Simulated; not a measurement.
# Mo2S3: the cost of one run

Method: DFT PBE, scalar-relativistic, plane waves, PAW.

1 further run of the same task is left out (set aside as unsound or not needed).

## Step 1: The starting structure

The structure is hexagonal, space group P6_3/mmc (No. 194). Conventional cell: a = 3.181 Å, b = 3.181 Å, c = 21.436 Å, α = 90.00°, β = 90.00°, γ = 120.00°. Around Mo (site symmetry 3m) lie 6 S at 2.41 to 2.51 Å. S (site symmetry 3m) has 3 Mo at 2.41 Å as nearest neighbours. S (site symmetry -6m2) is surrounded by 6 Mo at 2.51 Å.

As a file:

```
CELL_PARAMETERS angstrom
3.18085 0.00000 0.00000
-1.59042 2.75469 0.00000
0.00000 0.00000 21.43557
ATOMIC_POSITIONS crystal
Mo 0.00000 0.00000 0.82992
Mo 0.00000 0.00000 0.17008
Mo 0.00000 0.00000 0.32992
Mo 0.00000 0.00000 0.67008
S 0.33333 0.66667 0.90247
S 0.33333 0.66667 0.25000
S 0.33333 0.66667 0.59753
S 0.66667 0.33333 0.09753
S 0.66667 0.33333 0.40247
S 0.66667 0.33333 0.75000
```

It is the end of an earlier relaxation with the same method, from a generated guess; it needn't be the stable form of this composition. At a tolerance of 0.05 Å it has space group P6_3/mmc (No. 194); it has 18.78 Å³/atom, an uncorrected energy of -0.54 eV/atom over the elements.

## Step 2: Electronic structure at the relaxed geometry

input.yaml

```yaml
crystal:
  lattice:
    - [3.1808462784, 0.0, 0.0]
    - [-1.5904231392, 2.7546936826, 0.0]
    - [0.0, 0.0, 21.4355670008]
  atoms:
    - { symbol: Mo, position: [0.0, 0.0, 0.8299239393] }
    - { symbol: Mo, position: [0.0, 0.0, 0.1700760607] }
    - { symbol: Mo, position: [0.0, 0.0, 0.3299239393] }
    - { symbol: Mo, position: [0.0, 0.0, 0.6700760607] }
    - { symbol: S, position: [0.3333333333, 0.6666666667, 0.9024706376] }
    - { symbol: S, position: [0.3333333333, 0.6666666667, 0.25] }
    - { symbol: S, position: [0.3333333333, 0.6666666667, 0.5975293624] }
    - { symbol: S, position: [0.6666666667, 0.3333333333, 0.0975293624] }
    - { symbol: S, position: [0.6666666667, 0.3333333333, 0.4024706376] }
    - { symbol: S, position: [0.6666666667, 0.3333333333, 0.75] }
basis:
  ecutwfc: 420
kpoints:
  mp_grid: { grid: [12, 12, 2] }
  band_path:
    path:
      - [[0.0, 0.0, 0.0], [0.5, 0.0, 0.0], [0.33333333, 0.33333333, 0.0], [0.0, 0.0, 0.0], [0.0, 0.0, 0.5], [0.5, 0.0, 0.5], [0.33333333, 0.33333333, 0.5], [0.0, 0.0, 0.5]]
      - [[0.5, 0.0, 0.5], [0.5, 0.0, 0.0]]
      - [[0.33333333, 0.33333333, 0.5], [0.33333333, 0.33333333, 0.0]]
    npoints: 14
hamiltonian:
  xc: pbe
scf:
  occupations: { method: gaussian, width: 0.1 }
  n_extra_bands: 25
output:
  forces: true
  stress: true
  eigenvalues: true
  populations: true
  dos: { projected: true, de: 0.02, nscf_kmesh: { grid: [15, 15, 3] } }
  bader: true
  write_density: true
  write_potential: true
  elf: true
  volumetric_format: npy
```

Command:

```sh
$ dft run input.yaml --threads 1 --pin off --max-ram 2560MiB --backend cpu --events-out ev --progress --plain --runs-dir out
```

**Question.** How long does this run take on 1 thread of Arm Neoverse N1, shared host, and how much memory does it need?

About 5.2 min, with a peak of 1.1 GiB.
